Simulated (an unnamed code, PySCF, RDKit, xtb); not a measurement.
# AlBSiH4O: from the formula to a structure

Task: start from the formula AlBSiH4O, draw up candidate structures, narrow them down in stages, and characterise the one that lies lowest at 298.15 K.

Plan: many cheap relaxations first (GFN2-xTB), then density-functional screening, relaxation at r2SCAN-D4/def2-SVP, vibrations and a final energy. The numbers are computed, not measured.

7 further runs of the same task are left out: 7 set aside as unsound or not needed.

## (1) Possible bonding patterns

A program enumerates the bonding patterns with one Lewis structure each (two rings at most, one unusual centre or charged pair), with their diastereomers. O–O, O–halogen and N–halogen bonds and N–N–N chains are not drawn. That gives 26 candidates.

c051 [AlH2][O]B=[SiH2]; c079 B1[O][AlH][SiH2]1; c167 O/B=[SiH]\[AlH2]; c182 [OH][Al]1[BH][SiH2]1; c188 O[Si@@H]1[BH][AlH]1; c214 O/[SiH]=[B]/[AlH2]; c218 [SiH3][Al]1[BH][O]1; c263 B=[Si](O)[AlH2]; c273 O/B=[SiH]/[AlH2]; c341 B=[SiH][AlH][OH]; c387 O/[SiH]=[B]\[AlH2]; c412 [OH][AlH][B]=[SiH2]; c415 [BH2][AlH][SiH]=O; c430 B[Si](=O)[AlH2]; c433 [AlH2][B]1O[SiH2]1; c443 B=[SiH][O][AlH2]; c489 [BH]1[AlH][O][SiH2]1; c522 O=B[SiH2][AlH2]; c663 [BH2][Al]1[O][SiH2]1; c771 B[Si@@H]1[O][AlH]1; c813 O=[B][AlH][SiH3]; c842 O=[SiH][BH][AlH2]; c873 [BH]1O[SiH2][AlH]1; c899 [AlH2][Si@@H]1BO1; c931 [SiH3][B]1[O][AlH]1; c999 O[B]1[AlH][SiH2]1.

Candidates are built by distance geometry, with a force field where one applies, in up to four conformers (letters a to d). 6 starts with atoms placed at random are added, to find patterns that the rules miss.

## (2) First filter: tight binding

All 37 starts are relaxed the same way. One of them, c489a (enumerated, embedded by distance geometry and UFF), in full:

start.xyz reads:

```xyz
8
c489a
Al    -3.004035    -1.742908    -1.288858
B     -1.102387    -1.979636    -0.465545
O     -3.068448    -0.184174    -0.287972
Si    -1.591088    -0.394139     0.483410
H     -0.218889    -2.806892    -0.382010
H     -4.012216    -2.879272    -1.726108
H     -0.659090     0.781247     0.217794
H     -1.798475    -0.646975     1.939847
```

The run is started by

```bash
xtb start.xyz --gfn 2 --opt
```

The log of the run (excerpt; [...] marks lines left out):

```text
* xtb version 6.7.1
[...]
          :  # basis functions                  32          :
[...]
          :  # electrons                        20          :
[...]
          :  Hamiltonian                  GFN2-xTB          :
[...]
          :  net charge                          0          :
          :  unpaired electrons                  0          :
[...]
   *** convergence criteria satisfied after 16 iterations ***
[...]
   *** GEOMETRY OPTIMIZATION CONVERGED AFTER 12 ITERATIONS ***
[...]
   *** convergence criteria satisfied after 3 iterations ***
[...]
         ::                     SUMMARY                     ::
         :::::::::::::::::::::::::::::::::::::::::::::::::::::
         :: total energy             -10.151063192460 Eh    ::
         :: gradient norm              0.000377759832 Eh/a0 ::
         :: HOMO-LUMO gap              1.402121743071 eV    ::
         ::.................................................::
         :: SCC energy               -10.219077042503 Eh    ::
         :: -> isotropic ES            0.074747188690 Eh    ::
         :: -> anisotropic ES          0.002747873274 Eh    ::
         :: -> anisotropic XC         -0.007828097003 Eh    ::
         :: -> dispersion             -0.004482470388 Eh    ::
         :: repulsion energy           0.068013850042 Eh    ::
         :: add. restraining           0.000000000000 Eh    ::
         :: total charge              -0.000000000000 e     ::
         :::::::::::::::::::::::::::::::::::::::::::::::::::::
[...]
        10        2.0000           -0.3592129              -9.7747 (HOMO)
        11                         -0.3076859              -8.3726 (LUMO)
[...]
          | TOTAL ENERGY              -10.151063192460 Eh   |
          | GRADIENT NORM               0.000377759832 Eh/α |
          | HOMO-LUMO GAP               1.402121743071 eV   |
           -------------------------------------------------
[...]
```

## (3) The minima found

33 of the 37 relaxations converged; 2 ended on a minimum already found. 31 distinct structures remain, the lowest 22 here:

```csv
label,start,SMILES after,spin,energy (kcal/mol),note
c666,random and drawn,[BH2]1[AlH]2[O][SiH]12 ‡,singlet,0.0,
c899a,drawn,[BH]1[O][AlH2][SiH]1 ‡,singlet,0.5,bonds changed
c369,random,[BH3][Al][O][SiH] ‡,singlet,1.1,
c478,random,[BH2]1[AlH2][O][Si]1 ‡,singlet,1.9,
c430a,drawn,[O][Si]1[BH2][AlH2]1 ‡,singlet,9.4,bonds changed
c051b,drawn,[B]1[O][AlH3][SiH]1 ‡,singlet,11.4,bonds changed
c079a,drawn,[BH]1[O][AlH][SiH2]1 ‡,singlet,12.6,
c443b,drawn,B=[SiH][O][AlH2],singlet,20.4,
c522a,drawn,O=B[SiH2][AlH2],singlet,20.8,
c873a,drawn,[BH]1O[SiH2][AlH]1,singlet,23.1,
c433a,drawn,[B]1[O][SiH2][AlH2]1 ‡,singlet,23.8,bonds changed
c489a,drawn,[BH]1[AlH][O][SiH2]1 ‡,singlet,24.2,
c383,random,[OH][AlH]1[BH2][Si]1 ‡,singlet,24.7,
c813a,drawn,[B][O][AlH][SiH3] ‡,singlet,25.3,bonds changed
c443a,drawn,[AlH2]1[B]2[SiH2][O]12 ‡,singlet,26.6,bonds changed
c842a,drawn,O=[SiH][BH][AlH2],singlet,38.3,
c051a,drawn,[BH2][SiH][AlH][O] ‡,singlet,40.0,bonds changed
c182a,drawn,[OH][Al][BH][SiH2] ‡,singlet,42.6,bonds changed
c218a,drawn,[SiH3][Al]1[BH][O]1,singlet,42.9,
c931a,drawn,[SiH3][B]1[O][AlH]1,singlet,43.3,
c415a,drawn,[BH2][AlH][SiH]=O,singlet,44.2,
c663a,drawn,[BH2][Al]1[O][SiH2]1,singlet,48.7,
```

‡ marks the bonded skeleton alone, with all bonds drawn single: no Lewis structure was assigned that passes a check against the bond lengths.

## (4) Second filter: single points

A choice of the minima (the low ones first, few conformers of a pattern, up to a cap) and the lowest that fell apart get a single point at r2SCAN-D4/def2-SVP on the tight-binding geometry, and one at HF/STO-3G for comparison. The lowest singlets are also tried as triplets at the same geometry (label ending in t). The first, c666:

input.yaml reads:

```yaml
basis:
  gaussian:
    orbitals: def2-SVP
crystal:
  periodic: [false, false, false]
  atoms:
    - {symbol: Al, position_ang: [1.229502, -0.246252, -0.228323]}
    - {symbol: B, position_ang: [-0.161416, -1.813618, -0.441892]}
    - {symbol: O, position_ang: [-0.116813, 0.949408, -0.486515]}
    - {symbol: Si, position_ang: [-1.263764, -0.161483, -0.664086]}
    - {symbol: H, position_ang: [-2.458910, 0.681261, -0.889822]}
    - {symbol: H, position_ang: [-0.444820, -2.467715, 0.514052]}
    - {symbol: H, position_ang: [-0.104592, -2.496151, -1.418001]}
    - {symbol: H, position_ang: [2.590373, 0.516800, -0.007394]}
total_charge: 0
hamiltonian:
  xc: {name: r2SCAN}
  dispersion: d4
scf:
  lower_state_search: off
```

The run is started by

```bash
dft run input.yaml --threads 2 --pin off --max-ram 4350MiB --events-out events.jsonl --progress --plain --runs-dir runs
```

The log of the run (excerpt; [...] marks lines left out):

```text
Warning: RAYON_NUM_THREADS=2 ignored (pool sized by the plan → 2); use --threads N
Functional definition: r2SCAN
  name "r2SCAN"
[...]
918 factors; their error is unknown
[...]
mean field -17253.48173897 eV, -634.0537590772 hartree, gradient 9.4e-6 eV, S^2 0.000000; 0 other end points of the search recorded, 0 dependent functions left out
reference -17253.48175054 eV, -634.0537595023 hartree; 22, 22 occupied and 62, 62 virtual orbitals, 918 factors
Total energy: -17253.52044839 eV, -634.0551816220 hartree
Checks for a lower state left out: stability, starts, cluster_reference, orbital_swaps, neighbouring_geometries, increment
```

It took 1.5 s on 2 threads of Arm Neoverse V1, shared host.

Relative energies in kcal/mol, each column from its lowest structure that stays in one piece:

| label | SMILES | spin | GFN2-xTB | HF/STO-3G | r2SCAN-D4/def2-SVP |
| --- | --- | --- | --- | --- | --- |
| c079a | [BH]1[O][AlH][SiH2]1 ‡ | singlet | 12.6 | 0.0 | 0.0 |
| c522a | O=B[SiH2][AlH2] | singlet | 20.8 | 1.6 | 14.1 |
| c666 | [BH2]1[AlH]2[O][SiH]12 ‡ | singlet | 0.0 | 40.9 | 20.0 |
| c489a | [BH]1[AlH][O][SiH2]1 ‡ | singlet | 24.2 | 44.7 | 29.0 |
| c873a | [BH]1O[SiH2][AlH]1 | singlet | 23.1 | 43.6 | 32.0 |
| c369 | [BH3][Al][O][SiH] ‡ | singlet | 1.1 | 38.8 | 32.5 |
| c899a | [BH]1[O][AlH2][SiH]1 ‡ | singlet | 0.5 | 37.0 | 34.0 |
| c478 | [BH2]1[AlH2][O][Si]1 ‡ | singlet | 1.9 | 29.8 | 36.6 |
| c433a | [B]1[O][SiH2][AlH2]1 ‡ | singlet | 23.8 | 46.5 | 44.6 |
| c383 | [OH][AlH]1[BH2][Si]1 ‡ | singlet | 24.7 | 91.1 | 51.5 |
| c051b | [B]1[O][AlH3][SiH]1 ‡ | singlet | 11.4 | 74.5 | 55.3 |
| c430a | [O][Si]1[BH2][AlH2]1 ‡ | singlet | 9.4 | 102.0 | 56.8 |
| c443b | B=[SiH][O][AlH2] | singlet | 20.4 | 121.8 | 67.2 |
| c079at | [BH]1[O][AlH][SiH2]1 ‡ | triplet | – | – | 69.4 |
| c666t | [BH2]1[AlH]2[O][SiH]12 ‡ | triplet | – | – | 82.8 |
| c635 | [BH]1[O][Si][AlH]1.[H][H] ‡ | singlet | 68.1 | 120.5 | 89.7 |
| c522at | O=B[SiH2][AlH2] | triplet | – | – | 100.8 |

‡ marks the bonded skeleton alone, with all bonds drawn single: no Lewis structure was assigned that passes a check against the bond lengths.

## (5) A second chance for lost patterns

Some ordinary bonding patterns rearranged or fell apart under GFN2-xTB. Their starts are relaxed at r2SCAN-D4/def2-SVP instead (label ending in r). The first, c051ar:

input.yaml reads:

```yaml
basis:
  gaussian: {orbitals: def2-SVP}
crystal:
  periodic: [false, false, false]
  atoms:
    - symbol: Al
      position_ang: [-1.628697, -0.660037, -0.927312]
    - symbol: B
      position_ang: [0.142197, -1.090558, 1.416070]
    - symbol: O
      position_ang: [-3.126279, -0.037285, -1.869054]
    - symbol: Si
      position_ang: [1.770476, -1.900749, 1.198098]
    - symbol: H
      position_ang: [-0.464883, -1.339958, -1.669629]
    - symbol: H
      position_ang: [-1.560625, -0.431418, 0.674897]
    - symbol: H
      position_ang: [1.933904, -0.990474, 0.094021]
    - symbol: H
      position_ang: [0.425123, -2.437784, 1.605107]
relax: {f_tol: 0.01}
scf: {lower_state_search: off}
total_charge: 0
hamiltonian: {xc: r2scan, dispersion: d4}
```

The run is started by

```bash
dft run input.yaml --threads 2 --pin off --max-ram 4350MiB --events-out events.jsonl --progress --plain --runs-dir runs
```

The log of the run (excerpt; [...] marks lines left out):

```text
Warning: RAYON_NUM_THREADS=2 ignored (pool sized by the plan → 2); use --threads N
[...]
[... 2 set-up lines as earlier in the session ...]
[...]
918 factors; their error is unknown
[...]
mean field -17244.58996587 eV, -633.7269924427 hartree, gradient 1.6e-6 eV, S^2 0.000000; 0 other end points of the search recorded, 0 dependent functions left out
[...]
reference -17244.58997755 eV, -633.7269928720 hartree; 22, 22 occupied and 62, 62 virtual orbitals, 918 factors
[...]
Atom 4 at    -0.407168    -1.714055    -2.001843 Å, force    -0.001175    -0.000076     0.001149 eV/Å
Atom 5 at    -0.928164    -0.515292     0.702822 Å, force     0.004619    -0.002246     0.000765 eV/Å
Atom 6 at     1.209413    -0.767387     0.386936 Å, force    -0.003072    -0.002331     0.002864 eV/Å
Atom 7 at     0.255965    -2.325912     0.916021 Å, force     0.001853     0.003975     0.000510 eV/Å
Dipole moment:     1.053646    -0.533210     0.249722 e Å
Checks for a lower state left out: stability, starts, cluster_reference, orbital_swaps, neighbouring_geometries, increment
```

Wall time 38 s (2 threads of Arm Neoverse V1, shared host).

Energies at r2SCAN-D4/def2-SVP after that relaxation, from the lowest structure of the screen (which was not relaxed at this level):

```
 label                         SMILES     spin  energy (kcal/mol)
c051ar  [H]1[BH]2[H][Si]12.[O][AlH] ‡  singlet               99.7
c167ar      [B][O][SiH][AlH].[H][H] ‡  singlet               90.9
c182ar     [OH][Al]12[H][SiH]1[BH]2 ‡  singlet               35.5
c188ar     [OH][Si]12[H][AlH]1[BH]2 ‡  singlet               46.8
```

‡ marks the bonded skeleton alone, with all bonds drawn single: no Lewis structure was assigned that passes a check against the bond lengths.

## (6) Relaxing the best candidates

3 candidates are relaxed at r2SCAN-D4/def2-SVP (chosen among the lowest in one piece). The first, c079a:

input.yaml reads:

```yaml
crystal:
  periodic: [false, false, false]
  atoms:
    - symbol: Al
      position_ang: [-2.685176, -0.801091, -1.494729]
    - symbol: B
      position_ang: [-1.282584, -2.307468, -0.113923]
    - symbol: O
      position_ang: [-1.780349, -2.307929, -1.359760]
    - symbol: Si
      position_ang: [-1.888174, -0.605064, 0.798319]
    - symbol: H
      position_ang: [-0.627196, -3.219286, 0.237662]
    - symbol: H
      position_ang: [-3.421030, -0.430520, -2.830246]
    - symbol: H
      position_ang: [-0.918901, 0.437232, 1.218543]
    - symbol: H
      position_ang: [-2.818883, -0.647992, 1.954016]
basis:
  gaussian:
    orbitals: def2-SVP
hamiltonian:
  xc: {name: r2SCAN}
  dispersion: d4
scf:
  lower_state_search: "off"
relax:
  f_tol: 0.003
```

The run is started by

```bash
dft run input.yaml --threads 2 --pin off --max-ram 4350MiB --events-out events.jsonl --progress --plain --runs-dir runs
```

The log of the run (excerpt; [...] marks lines left out):

```text
Warning: RAYON_NUM_THREADS=2 ignored (pool sized by the plan → 2); use --threads N
[...]
[... 2 set-up lines as earlier in the session ...]
[...]
918 factors; their error is unknown
[...]
mean field -17254.34771979 eV, -634.0855832853 hartree, gradient 4.0e-6 eV, S^2 0.000000; 0 other end points of the search recorded, 0 dependent functions left out
[...]
reference -17254.34773156 eV, -634.0855837180 hartree; 22, 22 occupied and 62, 62 virtual orbitals, 918 factors
[...]
Atom 4 at    -0.586919    -3.253509     0.267653 Å, force     0.000463     0.000560    -0.000588 eV/Å
Atom 5 at    -3.423482    -0.401120    -2.813831 Å, force     0.000498    -0.000407     0.000863 eV/Å
Atom 6 at    -0.877510     0.464624     1.160182 Å, force    -0.000033     0.000175    -0.000673 eV/Å
Atom 7 at    -2.884456    -0.683341     1.939382 Å, force     0.000563    -0.000520    -0.000366 eV/Å
Dipole moment:    -0.155106     0.232379    -0.063331 e Å
Checks for a lower state left out: stability, starts, cluster_reference, orbital_swaps, neighbouring_geometries, increment
```

Run time: 11 s. Hardware: 2 threads of Arm Neoverse V1, shared host.

Energy change by step (eV): 0.0000, -0.0802, -0.0895, -0.0897, -0.0903, -0.0903.

After the run. Bond lengths: Al1–O3 1.790 Å, B2–O3 1.358 Å, Al1–Si4 2.415 Å, B2–Si4 2.089 Å, B2–H5 1.214 Å, Al1–H6 1.587 Å, Si4–H7 1.498 Å, Si4–H8 1.498 Å. Some angles: Al1–O3–B2 103.6°, O3–Al1–Si4 82.4°, O3–B2–Si4 107.3°, Al1–Si4–B2 66.6°, O3–Al1–H6 118.6°, Si4–Al1–H6 158.9°, O3–B2–H5 120.8°, Si4–B2–H5 131.9°, Al1–Si4–H7 120.0°, Al1–Si4–H8 119.2°.

## (7) After refinement

```csv
label,spin,r2SCAN-D4/def2-SVP (kcal/mol),"r2SCAN-D4/def2-SVP, relaxed (kcal/mol)",time
c079a,singlet,0.0,0.0,11 s
c522a,singlet,14.1,12.9,60 s
c666,singlet,20.0,14.5,35 s
```

c079a: Bond lengths: Al1–O3 1.790 Å, B2–O3 1.358 Å, Al1–Si4 2.415 Å, B2–Si4 2.089 Å, B2–H5 1.214 Å, Al1–H6 1.587 Å, Si4–H7 1.498 Å, Si4–H8 1.498 Å. Some angles: Al1–O3–B2 103.6°, O3–Al1–Si4 82.4°, O3–B2–Si4 107.3°, Al1–Si4–B2 66.6°, O3–Al1–H6 118.6°, Si4–Al1–H6 158.9°, O3–B2–H5 120.8°, Si4–B2–H5 131.9°, Al1–Si4–H7 120.0°, Al1–Si4–H8 119.2°.

c522a: Bond lengths: B2–O3 1.211 Å, Al1–Si4 2.465 Å, B2–Si4 1.989 Å, Si4–H5 1.497 Å, Si4–H6 1.497 Å, Al1–H7 1.587 Å, Al1–H8 1.587 Å. Angles: O3–B2–Si4 176.2°, Al1–Si4–B2 106.7°, Al1–Si4–H5 113.8°, Al1–Si4–H6 113.9°, B2–Si4–H5 106.5°, B2–Si4–H6 106.5°, Si4–Al1–H7 119.3°, Si4–Al1–H8 119.3°, H5–Si4–H6 109.0°, H7–Al1–H8 121.5°.

c666: Bond lengths: Al1–B2 2.126 Å, Al1–O3 1.797 Å, Al1–Si4 2.417 Å, B2–Si4 1.912 Å, O3–Si4 1.672 Å, Si4–H5 1.497 Å, B2–H6 1.202 Å, B2–H7 1.253 Å, Al1–H8 1.577 Å. Some angles: Al1–B2–Si4 73.3°, B2–Al1–O3 90.6°, B2–Al1–Si4 49.3°, O3–Al1–Si4 43.7°, Al1–O3–Si4 88.3°, Al1–Si4–B2 57.4°, Al1–Si4–O3 48.0°, B2–Si4–O3 102.4°, Al1–B2–H6 140.4°, Al1–B2–H7 71.8°.

(Part 1 of 3 ends here.)
